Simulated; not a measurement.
# Cl + FLi (LiClF) radical: an exchange reaction of three atoms

Aim: map the energy of Cl + FLi (the system Cl + FLi), spin multiplicity 2 over two coordinates, and find its wells, ridges and stiffness.

Program: an electronic-structure code. Level of theory: UKS PBE0-D4/def2-SVPD. These are calculated values, not measurements.

### 1 Reference: Cl radical by itself, as typed

The input, input.yaml:

```yaml
crystal:
  periodic: [false, false, false]
  atoms:
    - { symbol: Cl, position_ang: [0.0, 0.0, 0.0] }
magnetization:
  spin_polarized: true
  initial_magnetization: 1
basis:
  gaussian: { orbitals: def2-SVPD }
hamiltonian:
  xc: pbe0
```

Run with:

```bash
dft run input.yaml --threads 1 --pin off --max-ram 2560MiB --backend cpu --events-out ev --progress --plain --runs-dir out
```

What it wrote:

```text
Warning: RAYON_NUM_THREADS=1 ignored (pool sized by the plan → 1); use --threads N
Engine: dft, aarch64-unknown-linux-gnu
Functional definition: PBE0
  parameter a = 0.25
  parameter kappa = 0.804
  parameter beta = 0.06672455060314922
  exchange = (1 - a)*pbe_x(kappa = kappa, mu = beta*pi^2/3) + a*exact_x
  correlation = pbe_c(beta = beta)
148 factors; integrals over basis functions are off by at most 1.5e-4 eV
mean field evaluation 1: about -12512.9942 eV, gradient 3.1e0 eV
mean field evaluation 2: about -12513.0543 eV, gradient 9.2e-1 eV
mean field evaluation 4: about -12513.0598 eV, gradient 3.8e-1 eV
mean field evaluation 8: about -12513.0605 eV, gradient 4.7e-4 eV
mean field -12513.06050326 eV, -459.8464918376 hartree, gradient 4.7e-5 eV, S^2 0.752809; 0 other end points of the search recorded, 0 dependent functions left out
reference -12513.06052870 eV, -459.8464927728 hartree; 9, 8 occupied and 18, 19 virtual orbitals, 148 factors
Total energy: -12513.06052870 eV, -459.8464927728 hartree
```

Run time: 0.38 s. Hardware: 1 thread of Arm Neoverse V1, shared host; peak memory 0.069 GiB.

### 2 Reference run: LiF, relaxed

The input, input.yaml:

```yaml
crystal:
  periodic: [false, false, false]
  atoms:
    - { symbol: F, position_ang: [0.0, 0.0, 0.0] }
    - { symbol: Li, position_ang: [1.88, 0.0, 0.0] }
basis:
  gaussian: { orbitals: def2-SVPD }
hamiltonian:
  xc: pbe0
  dispersion: d4
output:
  forces: true
relax:
  f_tol: 0.003
  max_steps: 120
```

Run with:

```bash
dft run input.yaml --threads 1 --pin off --max-ram 2560MiB --backend cpu --events-out ev --progress --plain --runs-dir out
```

What it wrote (excerpt; [...] marks lines left out):

```text
Warning: RAYON_NUM_THREADS=1 ignored (pool sized by the plan → 1); use --threads N
[...]
[... 1 set-up line as earlier in the session ...]
[...]
414 factors; integrals over basis functions are off by at most 3.2e-4 eV
[...]
mean field -2917.55875519 eV, -107.2183066609 hartree, gradient 2.0e-5 eV, S^2 0.000000; 0 other end points of the search recorded, 0 dependent functions left out
[...]
reference -2917.55877477 eV, -107.2183073806 hartree; 6, 6 occupied and 29, 29 virtual orbitals, 414 factors
relax step   1: F+E_penalty+E_count = -2917.56429371 eV  Δ(F+E_penalty+E_count) = +0.000e0 eV  max|allowed force component| = 2.309e0 eV/Å  Δτ_max = 0.0000 Å  (21 SCF iters, accepted)
[...]
relax step   4: F+E_penalty+E_count = -2918.00763920 eV  Δ(F+E_penalty+E_count) = -5.771e-2 eV  max|allowed force component| = 2.119e-2 eV/Å  Δτ_max = 0.0411 Å  (21 SCF iters, accepted)
[...]
relax step   5: F+E_penalty+E_count = -2918.00765378 eV  Δ(F+E_penalty+E_count) = -1.458e-5 eV  max|allowed force component| = 1.911e-3 eV/Å  Δτ_max = 0.0006 Å  (17 SCF iters, accepted)
414 factors; integrals over basis functions are off by at most 2.6e-4 eV
mean field -2918.00209798 eV, -107.2345992078 hartree, gradient 8.8e-6 eV, S^2 0.000000; 1 other end points of the search recorded, 0 dependent functions left out
[...]
reference -2918.00211907 eV, -107.2345999828 hartree; 6, 6 occupied and 29, 29 virtual orbitals, 414 factors
Total energy: -2918.00767487 eV, -107.2348041549 hartree
Atom 0 at     0.151508    -0.000000     0.000000 Å, force     0.001911    -0.000000    -0.000000 eV/Å
Atom 1 at     1.728492     0.000000    -0.000000 Å, force    -0.001911     0.000000     0.000000 eV/Å
Dipole moment:     1.318632     0.000000    -0.000000 e Å
```

Wall time 2.7 s (1 thread of Arm Neoverse V1, shared host); peak memory 0.084 GiB.

The steps of the relaxation:

```
step  energy from step 1 (eV)  largest force component (eV/Å)
   1                   0.0000                          2.3094
   2                  -0.3476                          1.4021
   3                  -0.3856                          1.5351
   4                  -0.4433                          0.0212
   5                  -0.4434                          0.0019
```

The bond:

```
  bond  before (Å)  after (Å)  change (Å)
F1–Li2       1.880      1.577      -0.303
```

### 3 Setting up the map

The axes are (1) distance Cl1–F2: 17 values from 1.296 to 3.696 Å; (2) distance F2–Li3: 17 values from 1.504 to 3.904 Å.

Nothing else is relaxed (the angle Cl1–F2–Li3 is fixed at 90 degrees). Energies count from Cl far from the relaxed FLi (each part in its own basis). Points are written as (first, second).

Below, 3 of the grid's runs; all are launched alike.

### 4 Point (2.271 Å, 1.665 Å)

The input, input.yaml:

```yaml
crystal:
  periodic: [false, false, false]
  atoms:
    - { symbol: Cl, position_ang: [-2.271, 0.0, 0.0] }
    - { symbol: F, position_ang: [0.0, 0.0, 0.0] }
    - { symbol: Li, position_ang: [0.0, 1.665, 0.0] }
magnetization:
  spin_polarized: true
  initial_magnetization: 1
basis:
  gaussian: { orbitals: def2-SVPD }
hamiltonian:
  xc: pbe0
  dispersion: d4
output:
  forces: true
```

Run with:

```bash
dft run input.yaml --threads 1 --pin off --max-ram 2560MiB --backend cpu --events-out ev --progress --plain --runs-dir out
```

What it wrote (excerpt; [...] marks lines left out):

```text
Warning: RAYON_NUM_THREADS=1 ignored (pool sized by the plan → 1); use --threads N
[...]
[... 1 set-up line as earlier in the session ...]
[...]
633 factors; integrals over basis functions are off by at most 3.2e-4 eV
[...]
mean field -15431.78812699 eV, -567.1077536254 hartree, gradient 2.2e-5 eV, S^2 0.754342; 3 other end points of the search recorded, 0 dependent functions left out
[...]
reference -15431.78815565 eV, -567.1077546785 hartree; 15, 14 occupied and 47, 48 virtual orbitals, 633 factors
Total energy: -15431.81142381 eV, -567.1086097677 hartree
Atom 0 at    -2.271000     0.000000     0.000000 Å, force     0.094056     0.299420    -0.000000 eV/Å
Atom 1 at     0.000000     0.000000     0.000000 Å, force     0.314342     0.131243     0.000000 eV/Å
Atom 2 at     0.000000     1.665000     0.000000 Å, force    -0.408398    -0.430663     0.000000 eV/Å
Dipole moment:     0.604496     1.300558     0.000000 e Å
```

Run time: 3.2 s. Hardware: 1 thread of Arm Neoverse V1, shared host; peak memory 0.13 GiB.

Energy on the map's scale: −0.7 eV.

### 5 Grid point (2.271 Å, 1.776 Å)

Changes to input.yaml since step 4:

```diff
@@ -5,3 +5,3 @@
     - { symbol: F, position_ang: [0.0, 0.0, 0.0] }
-    - { symbol: Li, position_ang: [0.0, 1.665, 0.0] }
+    - { symbol: Li, position_ang: [0.0, 1.776, 0.0] }
 magnetization:
```

Run with:

```bash
dft run input.yaml --threads 1 --pin off --max-ram 2560MiB --backend cpu --events-out ev --progress --plain --runs-dir out
```

What it wrote (excerpt; [...] marks lines left out):

```text
Warning: RAYON_NUM_THREADS=1 ignored (pool sized by the plan → 1); use --threads N
[...]
[... 1 set-up line as earlier in the session ...]
[...]
633 factors; integrals over basis functions are off by at most 3.4e-4 eV
[...]
mean field -15431.68792631 eV, -567.1040713182 hartree, gradient 7.7e-5 eV, S^2 0.754470; 3 other end points of the search recorded, 0 dependent functions left out
[...]
reference -15431.68795542 eV, -567.1040723878 hartree; 15, 14 occupied and 47, 48 virtual orbitals, 633 factors
Total energy: -15431.71110838 eV, -567.1049232434 hartree
Atom 0 at    -2.271000     0.000000     0.000000 Å, force     0.144697     0.329667     0.000000 eV/Å
Atom 1 at     0.000000     0.000000     0.000000 Å, force     0.276854     0.964340    -0.000000 eV/Å
Atom 2 at     0.000000     1.776000     0.000000 Å, force    -0.421551    -1.294006    -0.000000 eV/Å
Dipole moment:     0.640039     1.405341     0.000000 e Å
```

Wall time 3 s (1 thread of Arm Neoverse V1, shared host); peak memory 0.13 GiB.

Energy on the map's scale: −0.6 eV.

### 6 The run at (1.825 Å, 2.479 Å)

The input, input.yaml:

```yaml
crystal:
  periodic: [false, false, false]
  atoms:
    - { symbol: Cl, position_ang: [-1.825, 0.0, 0.0] }
    - { symbol: F, position_ang: [0.0, 0.0, 0.0] }
    - { symbol: Li, position_ang: [0.0, 2.479, 0.0] }
magnetization:
  spin_polarized: true
  initial_magnetization: 1
basis:
  gaussian: { orbitals: def2-SVPD }
hamiltonian:
  xc: pbe0
  dispersion: d4
output:
  forces: true
```

Run with:

```bash
dft run input.yaml --threads 1 --pin off --max-ram 2560MiB --backend cpu --events-out ev --progress --plain --runs-dir out
```

What it wrote (excerpt; [...] marks lines left out):

```text
Warning: RAYON_NUM_THREADS=1 ignored (pool sized by the plan → 1); use --threads N
[...]
[... 1 set-up line as earlier in the session ...]
[...]
633 factors; integrals over basis functions are off by at most 3.7e-4 eV
[...]
mean field -15429.59714649 eV, -567.0272365769 hartree, gradient 4.8e-5 eV, S^2 0.753180; 0 other end points of the search recorded, 0 dependent functions left out
[...]
reference -15429.59718540 eV, -567.0272380068 hartree; 15, 14 occupied and 47, 48 virtual orbitals, 633 factors
Total energy: -15429.63661937 eV, -567.0286871784 hartree
Atom 0 at    -1.825000     0.000000     0.000000 Å, force    -4.898376     0.571252    -0.000000 eV/Å
Atom 1 at     0.000000     0.000000     0.000000 Å, force     5.318921     1.031789     0.000000 eV/Å
Atom 2 at     0.000000     2.479000     0.000000 Å, force    -0.420545    -1.603041    -0.000000 eV/Å
Dipole moment:     0.837471     2.045584    -0.000000 e Å
```

Wall time 2.6 s (1 thread of Arm Neoverse V1, shared host); peak memory 0.13 GiB.

That is 1.4 eV from the zero.

### 7 All points together

289 points were computed. Energies in eV, from Cl far from the relaxed FLi (each part in its own basis); the table lists every other line.

```
distance F2–Li3 (Å) ↓, distance Cl1–F2 (Å) →  1.296  1.457  1.692  1.967  2.271  2.599  2.947  3.314  3.696
                                       3.904    7.1    4.2    3.2    2.7    2.5    2.8    3.0    3.3    3.4
                                       3.522    7.1    4.2    3.0    2.4    2.2    2.4    2.7    2.9    3.1
                                       3.155    7.1    4.2    2.9    2.0    1.7    2.0    2.3    2.5    2.7
                                       2.807    7.2    4.1    2.6    1.5    1.2    1.5    1.8    2.0    2.2
                                       2.479    7.3    4.2    2.2    0.9    0.7    0.9    1.2    1.4    1.6
                                       2.175    7.4    4.1    1.8    0.4    0.1    0.3    0.6    0.8    0.9
                                       1.900    7.5    4.1    1.3   −0.2   −0.4   −0.3    0.0    0.2    0.3
                                       1.665    7.9    4.2    1.1   −0.4   −0.7   −0.6   −0.3   −0.2   −0.1
                                       1.504    8.6    4.6    1.3   −0.3   −0.6   −0.5   −0.3   −0.2   −0.1
```

The largest force on an atom (eV/Å) at each point:

```csv
"distance F2–Li3 (Å) ↓, distance Cl1–F2 (Å) →",1.296,1.457,1.692,1.967,2.271,2.599,2.947,3.314,3.696
3.904,29.3,9.7,1.9,1.5,0.9,0.9,0.8,0.8,0.8
3.522,29.4,9.9,2.7,2.4,1.1,1.1,1.0,1.0,1.0
3.155,29.5,10.2,3.7,2.7,1.3,1.3,1.3,1.3,1.3
2.807,29.6,10.7,5.2,2.9,1.6,1.6,1.6,1.6,1.6
2.479,30.0,11.7,7.1,3.0,1.8,1.9,1.9,1.9,2.0
2.175,30.6,13.2,8.8,3.3,2.1,2.1,2.2,2.2,2.3
1.900,31.4,15.0,9.5,3.3,1.9,1.9,2.0,2.1,2.2
1.665,32.5,16.9,9.9,3.2,0.6,0.7,0.8,0.9,1.0
1.504,33.6,18.4,10.5,4.2,2.4,2.1,1.8,1.6,1.5
```

On the same grid, dipole moment (D):

```csv
"distance F2–Li3 (Å) ↓, distance Cl1–F2 (Å) →",1.296,1.457,1.692,1.967,2.271,2.599,2.947,3.314,3.696
3.904,0.2,0.4,5.1,15.2,18.4,18.6,18.8,19.0,19.3
3.522,0.2,0.4,5.6,15.8,16.4,16.6,16.8,17.0,17.1
3.155,0.5,0.5,6.2,14.2,14.5,14.6,14.8,14.9,15.0
2.807,1.0,0.5,7.0,12.5,12.6,12.8,12.8,12.9,12.9
2.479,1.5,0.4,8.1,10.8,10.9,11.0,11.0,11.0,11.0
2.175,1.9,0.6,8.6,9.3,9.4,9.4,9.4,9.3,9.2
1.900,2.1,1.2,7.7,8.0,8.0,8.0,7.9,7.8,7.7
1.665,2.0,1.9,6.8,6.9,6.9,6.8,6.7,6.6,6.6
1.504,1.8,2.4,6.1,6.2,6.1,6.0,5.9,5.9,5.9
```

### 8 Results

| quantity | value |
| --- | --- |
| lowest point | (2.271 Å, 1.665 Å), −0.7 eV |
| highest computed point | (1.296 Å, 1.504 Å), 9.3 eV above the lowest |
| largest force on an atom (eV/Å) | 0.3 at (3.696 Å, 1.569 Å) to 33.6 at (1.296 Å, 1.504 Å); 0.6 at the lowest point |
| dipole moment (D) | 0.1 at (1.361 Å, 3.904 Å) to 19.3 at (3.696 Å, 3.904 Å); 6.9 at the lowest point |
| time for the whole task | 21 min on 1 thread, shared host |

In words: The lowest computed point is at (2.271 Å, 1.665 Å), −0.7 eV from Cl far from the relaxed FLi (each part in its own basis). No other kind of well shows on this grid. The highest computed point, (1.296 Å, 1.504 Å), lies 9.3 eV above the lowest. Round the minimum the two coordinates are nearly uncoupled.
